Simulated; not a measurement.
# 8 HCOOH in a periodic box: molecular dynamics, part 2 of 3

The plan is to see how the packed molecules move, order and perhaps react. The start is relaxed first. Runs: 250 steps of 0.5 fs under a Langevin thermostat at 350 K; 260 steps of 0.5 fs under a Langevin thermostat and barostat at 350 K and 5 GPa. The molecules were packed at random to 1.213 g/cm³.

DFT PBE+D3(BJ), plane waves, PAW, scalar-relativistic, no spin polarisation. The steps go on from the part before.

**6. Frames and traces**

One step in 10; energies are changes from step 0; msd is the mean square displacement from the start, the centre of mass held:

```csv
time (fs),T (K),potential energy change (meV/atom),msd H (Å²),msd O (Å²),msd C (Å²)
0.0,341,0.0,0.000,0.000,0.000
5.0,263,15.5,0.009,0.001,0.002
10.0,260,17.8,0.018,0.004,0.005
15.0,298,17.9,0.024,0.009,0.009
20.0,269,26.5,0.040,0.015,0.015
25.0,255,27.5,0.048,0.023,0.021
30.0,286,21.7,0.055,0.031,0.026
35.0,246,24.4,0.062,0.038,0.032
40.0,236,28.9,0.074,0.045,0.041
45.0,306,28.3,0.090,0.051,0.046
50.0,274,31.0,0.095,0.055,0.053
55.0,332,29.6,0.120,0.058,0.060
60.0,254,33.8,0.130,0.062,0.067
65.0,283,30.3,0.152,0.067,0.067
70.0,287,35.8,0.166,0.071,0.073
75.0,270,36.9,0.184,0.073,0.078
80.0,321,30.6,0.192,0.075,0.082
85.0,353,28.3,0.211,0.076,0.086
90.0,277,32.1,0.230,0.078,0.087
95.0,330,30.5,0.246,0.077,0.084
100.0,316,34.1,0.263,0.079,0.080
105.0,301,33.3,0.278,0.083,0.078
110.0,313,34.7,0.296,0.088,0.077
115.0,303,36.5,0.350,0.092,0.073
120.0,274,33.9,0.372,0.098,0.066
125.0,289,33.8,0.374,0.105,0.062
```

time (fs), T (K) and a bar:
```
      0.0        341 ##############################
      5.5        264 ###########
     11.0        292 ##################
     16.5        296 ###################
     21.5        283 ################
     27.0        277 ##############
     32.5        259 ##########
     38.0        219 
     43.5        263 ###########
     49.0        272 #############
     54.5        320 #########################
     60.0        254 ########
     65.0        283 ################
     70.5        277 ##############
     76.0        288 #################
     81.5        313 #######################
     87.0        290 #################
     92.5        261 ##########
     98.0        313 #######################
    103.5        316 ########################
    108.5        327 ##########################
    114.0        329 ###########################
    119.5        281 ###############
    125.0        289 #################
```

Pair distribution over the second half of the run:

```csv
r (Å),g O–O,g O–H,g H–H
0.68,0.00,0.00,0.00
0.84,0.00,0.38,0.00
1.00,0.00,7.00,0.00
1.16,0.00,0.42,0.00
1.32,0.00,0.00,0.00
1.48,0.00,0.03,0.00
1.64,0.00,0.45,0.00
1.80,0.00,0.74,0.00
1.96,0.00,2.88,0.05
2.12,0.33,2.09,0.07
2.28,2.62,0.80,0.11
2.44,0.27,1.14,0.20
2.60,0.59,0.44,0.53
2.76,1.01,0.41,1.68
2.92,1.01,0.60,2.07
3.08,0.59,0.57,1.20
3.24,0.72,0.60,1.26
3.40,1.47,0.83,1.35
3.56,1.05,0.93,1.57
3.72,1.26,1.12,1.35
3.88,1.82,1.27,1.12
```

First peaks of g(r) (not always the tallest), and, where a minimum follows, the mean number of second-named atoms round a first-named one up to the next minimum:

```csv
pair,peak (Å),height,minimum (Å),neighbours
O–O,2.28,2.6,2.52,1.0
O–H,1.00,7.0,1.32,0.5
H–H,2.84,2.5,-,-
```

Maxima of the velocity power spectrum (cm⁻¹, relative height; resolution about 530 cm⁻¹): 1070 (64), 3000 (30).

**7. Positions and forces**

Positions (Å) and forces (eV/Å):

```xyz
40
Lattice="7.958 0.000 0.000 0.000 7.958 0.000 0.000 0.000 7.958" Properties=species:S:1:pos:R:3:forces:R:3 pbc="T T T" time_fs=62.5 T=267 dE=1.2624
O     1.087    3.876    1.568    0.666   -0.287    0.966
C     0.065    4.716    1.534    1.037   -1.082    0.423
O    -0.601    4.867    0.561   -1.613    0.563   -2.101
H     1.310    3.315    0.779   -0.129   -0.035   -0.311
H    -0.066    5.144    2.502   -0.271    0.762    0.981
O     4.710    3.942    5.591   -0.700   -0.353   -0.081
C     5.404    4.128    4.497    1.123   -0.721    0.780
O     5.929    5.184    4.176   -0.157    0.218   -0.735
H     4.525    4.795    6.079    0.003    0.082    0.171
H     5.635    3.121    4.053   -0.312    0.666   -0.293
O     3.717    0.179    4.738    0.089   -0.643   -0.625
C     3.904   -0.224    3.474   -0.170    1.318   -1.003
O     3.302    0.175    2.470   -0.662   -0.187    0.845
H     2.926    0.777    4.831   -0.019    0.159    0.008
H     4.765   -0.857    3.263    0.354   -0.542    0.943
O     8.299    0.118    2.695    0.152   -0.565    0.995
C     7.492    0.774    1.861    0.871   -0.519    0.488
O     7.829    1.295    0.844    0.245    0.854   -1.387
H     9.276    0.140    2.494   -0.220    0.348   -0.424
H     6.481    0.765    2.245   -0.836   -0.076    0.316
O    -0.056    6.430    5.642   -0.192    0.474   -0.461
C     1.120    5.806    5.412   -1.938    0.563   -0.834
O     1.361    5.117    4.442    0.516    0.200   -0.074
H    -0.711    6.413    4.877    0.715   -0.667    0.593
H     1.737    6.051    6.247    1.189   -0.116    0.808
O     5.936    6.965    7.764   -2.445    0.768   -0.312
C     4.572    6.884    7.518    2.598    0.409    1.164
O     3.964    5.912    7.147   -0.381   -0.730   -0.407
H     6.363    6.092    7.893    0.270   -0.731   -0.092
H     4.106    7.813    7.824   -0.338    0.678   -0.163
O     7.292    2.131    6.031    0.738   -0.632   -0.040
C     8.520    2.450    5.506   -2.172   -0.172    0.821
O     9.437    1.685    5.644    1.366   -0.249   -0.646
H     7.432    1.238    6.484   -0.281    1.033   -0.317
H     8.452    3.464    5.039    0.460   -0.710   -0.003
O     3.695    3.972    1.885    0.348   -0.520   -0.809
C     3.801    3.143    0.818    1.045    0.459   -0.440
O     2.895    2.590    0.221   -0.218    0.073    0.216
H     2.726    4.130    2.004   -0.197   -0.081    0.372
H     4.859    3.071    0.426   -0.534   -0.013    0.669
40
Lattice="7.958 0.000 0.000 0.000 7.958 0.000 0.000 0.000 7.958" Properties=species:S:1:pos:R:3:forces:R:3 pbc="T T T" time_fs=125.0 T=289 dE=1.3509
O     0.818    3.575    1.851   -0.080   -1.211   -0.421
C     0.019    4.574    1.506    1.944    0.402    2.191
O    -0.706    4.572    0.557   -1.657    0.367   -1.554
H     0.626    2.785    1.233    0.244    0.405    0.368
H     0.240    5.352    2.275   -0.658    0.340   -0.481
O     4.822    3.657    5.538    0.652   -2.071   -1.891
C     5.584    4.017    4.492   -0.043    1.417    1.752
O     5.907    5.176    4.257   -0.135   -0.248   -0.283
H     4.598    4.379    6.108   -0.585    1.852    0.920
H     6.003    3.162    3.986   -0.115   -0.637   -0.566
O     3.659    0.162    4.668    0.420   -0.510   -1.522
C     3.664   -0.275    3.392    1.090   -0.773    1.494
O     2.880   -0.136    2.475   -0.615    0.700   -0.155
H     2.926    0.763    4.817   -1.515    1.143    0.771
H     4.556   -0.902    3.337    0.316   -0.333   -0.561
O     8.274    0.393    2.762    2.136   -0.103   -0.172
C     7.512    0.653    1.744   -1.081   -0.615   -1.111
O     7.691    1.399    0.786    0.772    0.308    0.197
H     9.296    0.403    2.478   -0.890    0.213    0.914
H     6.632    0.019    1.722   -0.753   -0.036    0.370
O    -0.011    6.511    5.732   -0.408   -0.287   -0.518
C     1.045    5.755    5.412    0.570   -0.871   -0.280
O     1.195    5.098    4.379   -0.287    0.780    0.862
H    -0.741    6.324    5.069    0.457    0.047    0.280
H     1.798    5.727    6.237   -0.251    0.298   -0.285
O     5.769    6.906    7.989   -1.355    0.387   -0.766
C     4.541    6.793    7.437   -0.173    2.063    0.642
O     3.951    5.752    7.228    0.138   -0.158   -0.353
H     6.084    5.997    8.122    0.973   -1.066    0.328
H     4.099    7.851    7.277    0.438   -1.351    0.044
O     7.341    2.146    6.105   -1.239    0.773   -1.717
C     8.440    2.088    5.401    2.204    0.619    0.613
O     9.482    1.589    5.827   -0.252   -0.582   -0.710
H     7.448    1.651    6.910    0.226   -0.864    1.709
H     8.477    2.724    4.502   -0.608   -0.215   -0.192
O     3.956    3.661    1.928    1.799    0.736    1.609
C     3.917    3.209    0.694    1.591    1.151    0.505
O     2.939    2.777    0.224   -2.907   -2.008   -2.193
H     3.099    3.497    2.315   -1.300    0.005    0.514
H     4.854    3.374    0.190    0.936   -0.067   -0.351
```

Reading of run 1. Against a set 350 K the second half averages 307 K with a spread of 28 K (in equilibrium 40 atoms would scatter by about 45 K, over a far longer run); 32 meV/atom has gone into potential energy, and a thermostat that acts over some 50 fs has not made it up in 125 fs. Over the second half H atoms stand 0.5 Å (root mean square) from where they began, and the farthest move is 1.1 Å.

**8. Run 2**

260 steps of 0.5 fs under a Langevin thermostat and barostat at 350 K and 5 GPa, starting from the last frame of an earlier run, with new velocities.

Input file input.yaml:

```yaml
accuracy: low
crystal:
  lattice:
    - [7.958114, 0.0, 0.0]
    - [0.0, 7.958114, 0.0]
    - [0.0, 0.0, 7.958114]
  atoms:
    - { symbol: O, position: [0.10279152, 0.4492934, 0.23261366] }
    - { symbol: C, position: [0.00240439, 0.57469029, 0.18923222] }
    - { symbol: O, position: [-0.0887353, 0.57443937, 0.0700077] }
    - { symbol: H, position: [0.07870014, 0.34999799, 0.15491623] }
    - { symbol: H, position: [0.03013454, 0.67250076, 0.28583784] }
    - { symbol: O, position: [0.60598773, 0.45956495, 0.69586006] }
    - { symbol: C, position: [0.70167087, 0.50474069, 0.56448843] }
    - { symbol: O, position: [0.74219225, 0.6504667, 0.53492602] }
    - { symbol: H, position: [0.57776135, 0.55024396, 0.76749222] }
    - { symbol: H, position: [0.75427804, 0.39734516, 0.50092787] }
    - { symbol: O, position: [0.45974544, 0.02033265, 0.58654896] }
    - { symbol: C, position: [0.46045299, -0.03452542, 0.42619146] }
    - { symbol: O, position: [0.36185254, -0.01706647, 0.31104998] }
    - { symbol: H, position: [0.36764079, 0.09592537, 0.60535006] }
    - { symbol: H, position: [0.57252974, -0.1133824, 0.41934153] }
    - { symbol: O, position: [1.0397259, 0.04934568, 0.34711743] }
    - { symbol: C, position: [0.94395132, 0.08204651, 0.219157] }
    - { symbol: O, position: [0.96648243, 0.17585009, 0.09878283] }
    - { symbol: H, position: [1.16806113, 0.05058915, 0.31140656] }
    - { symbol: H, position: [0.83337362, 0.00238277, 0.21634428] }
    - { symbol: O, position: [-0.00131755, 0.81815459, 0.72030921] }
    - { symbol: C, position: [0.13129426, 0.72320515, 0.67999428] }
    - { symbol: O, position: [0.15014419, 0.64055761, 0.5502903] }
    - { symbol: H, position: [-0.09306242, 0.79470456, 0.6369399] }
    - { symbol: H, position: [0.22586863, 0.71967228, 0.78376251] }
    - { symbol: O, position: [0.72496628, 0.86779977, 1.00385824] }
    - { symbol: C, position: [0.57059828, 0.85357295, 0.93450532] }
    - { symbol: O, position: [0.49644311, 0.7228358, 0.90828663] }
    - { symbol: H, position: [0.76450638, 0.75356954, 1.02059329] }
    - { symbol: H, position: [0.51503781, 0.98656671, 0.91448069] }
    - { symbol: O, position: [0.92245532, 0.26964057, 0.76715442] }
    - { symbol: C, position: [1.06057369, 0.2623714, 0.67869784] }
    - { symbol: O, position: [1.19149697, 0.19964635, 0.73220358] }
    - { symbol: H, position: [0.93593911, 0.20747625, 0.86830843] }
    - { symbol: H, position: [1.06516338, 0.34227084, 0.565672] }
    - { symbol: O, position: [0.49712882, 0.4600292, 0.24223738] }
    - { symbol: C, position: [0.49223214, 0.40330161, 0.08720606] }
    - { symbol: O, position: [0.36925404, 0.34891861, 0.02817058] }
    - { symbol: H, position: [0.38935963, 0.43945718, 0.29086465] }
    - { symbol: H, position: [0.60992943, 0.42392041, 0.02382945] }
basis:
  ecutwfc: 420.0
kpoints:
  mp_grid: { grid: [1, 1, 1] }
hamiltonian:
  xc: pbe
  dispersion: d3bj
scf:
  occupations: { method: fermi_dirac, width: 0.02 }
  lower_state_search: "off"
md:
  timestep: 0.5
  n_steps: 260
  ensemble: npt_langevin
  temperature: 350.0
  initial_velocities: maxwell_boltzmann
  seed: 872391
  friction: 0.005
  pressure: 5.0
  fix_cell: [shape]
```

Started as:

```
$ dft run input.yaml --threads 1 --pin off --max-ram 3072MiB --backend cpu --events-out ev --progress --plain --runs-dir out
```

Standard output, shortened:

```text
Warning: md: disabling space-group detection — thermal motion breaks the input geometry's symmetry, so no spatial operation reduces the k-mesh or symmetrises the density; time reversal is kept, so that k and −k are solved as one point where they differ and the mesh holds both, and exact [...]
Warning: RAYON_NUM_THREADS=1 ignored (pool sized by the plan → 1); use --threads N
[...]
Pseudopotentials: kind: paw
Pseudopotential: O, paw, valence charge 6, recommended cutoff 420 eV (normal), O.paw
Pseudopotential: C, paw, valence charge 4, recommended cutoff 420 eV (normal), C.paw
[...]
md step    16: t =     8.00 fs  T =   359.2 K  F+E_penalty+E_count = -11336.07477755 eV  E_kin = 1.857214 eV  conserved = -11318.76166960 eV  P_inst = 0.5346 GPa  V = 498.9060 Å³  selection 1  (6 SCF iters)
md step    17: t =     8.50 fs  T =   363.9 K  F+E_penalty+E_count = -11336.07925055 eV  E_kin = 1.881490 eV  conserved = -11318.76140623 eV  P_inst = 0.6145 GPa  V = 498.2123 Å³  selection 1  (6 SCF iters)
md step    18: t =     9.00 fs  T =   369.4 K  F+E_penalty+E_count = -11336.07931185 eV  E_kin = 1.909721 eV  conserved = -11318.76151449 eV  P_inst = 0.6865 GPa  V = 497.4684 Å³  selection 1  (6 SCF iters)
```

**9. The log goes on: dynamics from the last frame of the run before**

Output, continued, shortened:

```text
md step    19: t =     9.50 fs  T =   379.3 K  F+E_penalty+E_count = -11336.07769067 eV  E_kin = 1.961067 eV  conserved = -11318.76109472 eV  P_inst = 0.7411 GPa  V = 496.6875 Å³  selection 1  (6 SCF iters)
[...]
md step    32: t =    16.00 fs  T =   362.8 K  F+E_penalty+E_count = -11335.82481008 eV  E_kin = 1.875902 eV  conserved = -11318.76038341 eV  P_inst = 0.1787 GPa  V = 482.2504 Å³  selection 1  (6 SCF iters)
[...]
  conserved energy: peak-to-peak 7.638e-3 eV (1.909e-4 eV/atom) at the most on one of 7 selections of grids, which stood over 40.0 fs
  cell: V = 366.1261 Å³ at the end; means of 261 rows, the approach among them: V = 374.9257 Å³, P_inst = 5.8722 GPa
  mean static stress (GPa): xx 5.6254  yy 4.7618  zz 4.8873  yz 0.9127  xz 1.7636  xy 0.5255
  the result is of one more SCF, on plane waves selected at the last cell: its energy does not rank with the rows'
```

It took 14 min on 1 thread of Arm Neoverse V2, shared host; peak memory 0.56 GiB.

**10. Frames and traces**

The trajectory, every 11 steps (energies from step 0); msd is the mean square displacement from the start, the centre of mass held:

```csv
time (fs),T (K),potential energy change (meV/atom),conserved energy change (meV/atom),volume (Å³/atom),pressure (GPa),msd H (Å²),msd O (Å²),msd C (Å²)
0.0,341,0.0,0.00,12.60,2.0,0.000,0.000,0.000
5.5,337,1.9,0.00,12.54,0.3,0.015,0.001,0.001
11.0,398,-1.7,0.00,12.35,0.6,0.035,0.005,0.005
16.5,362,6.1,0.02,12.02,0.3,0.063,0.010,0.009
22.0,388,4.3,0.03,11.59,1.4,0.078,0.018,0.013
27.5,415,4.1,0.01,11.08,1.7,0.108,0.027,0.019
33.0,348,20.3,0.06,10.52,3.5,0.138,0.037,0.028
38.5,423,25.7,0.04,9.98,5.7,0.177,0.050,0.034
44.0,464,36.5,0.03,9.49,4.3,0.220,0.065,0.042
49.5,476,48.0,0.04,9.05,5.6,0.279,0.078,0.053
55.0,529,54.4,0.04,8.64,7.1,0.353,0.089,0.065
60.5,644,57.5,-0.01,8.29,11.9,0.407,0.102,0.080
66.0,639,71.6,0.03,8.05,9.5,0.456,0.120,0.112
71.5,572,84.1,0.03,7.87,9.1,0.481,0.142,0.141
77.0,476,104.5,0.10,7.76,10.2,0.519,0.164,0.159
82.5,484,106.7,0.06,7.71,13.0,0.536,0.182,0.174
88.0,549,97.8,0.04,7.75,11.4,0.538,0.195,0.190
93.5,511,92.7,0.02,7.87,9.4,0.525,0.208,0.195
99.0,567,76.2,-0.01,8.05,6.1,0.516,0.220,0.192
104.5,602,60.4,0.00,8.25,6.6,0.529,0.230,0.188
110.0,628,46.4,0.01,8.44,6.2,0.489,0.242,0.189
115.5,634,34.6,-0.01,8.65,5.4,0.501,0.256,0.198
121.0,650,28.3,0.01,8.86,3.2,0.488,0.272,0.211
126.5,607,24.5,-0.11,9.04,4.9,0.513,0.295,0.214
130.0,535,29.2,0.01,9.15,4.1,0.512,0.313,0.213
```

time (fs), T (K) and a bar:
```
      0.0        341 
      5.5        337 
     11.5        400 ######
     17.0        365 ###
     22.5        411 #######
     28.5        425 ########
     34.0        397 #####
     39.5        447 ##########
     45.0        466 ############
     51.0        512 ################
     56.5        589 #######################
     62.0        635 ###########################
     68.0        600 ########################
     73.5        572 #####################
     79.0        481 #############
     85.0        530 #################
     90.5        554 ####################
     96.0        490 ##############
    101.5        600 ########################
    107.5        588 #######################
    113.0        669 ##############################
    118.5        624 ##########################
    124.5        592 #######################
    130.0        535 ##################
```

Pair distribution over the second half of the run:

```csv
r (Å),g O–O,g O–H,g H–H
0.68,0.00,0.00,0.00
0.84,0.00,0.42,0.00
1.00,0.00,3.54,0.00
1.16,0.00,1.00,0.00
1.32,0.00,0.24,0.00
1.48,0.00,0.41,0.16
1.64,0.00,0.70,0.08
1.80,0.00,0.59,0.21
1.96,0.00,2.06,0.52
2.12,0.45,1.60,0.71
2.28,1.70,0.92,0.75
2.44,0.81,1.08,0.92
2.60,1.30,0.83,1.02
2.76,1.50,0.69,1.45
2.92,1.37,0.85,1.71
3.08,1.61,0.87,1.18
3.24,1.32,1.00,1.15
3.40,1.32,1.01,1.25
```

First peaks of g(r) (not always the tallest), and, where a minimum follows, the mean number of second-named atoms round a first-named one up to the next minimum:

```csv
pair,peak (Å),height,minimum (Å),neighbours
O–O,2.28,1.7,-,-
O–H,1.00,3.5,1.32,0.5
H–H,2.84,1.8,-,-
```

[end of part 2 of 3]
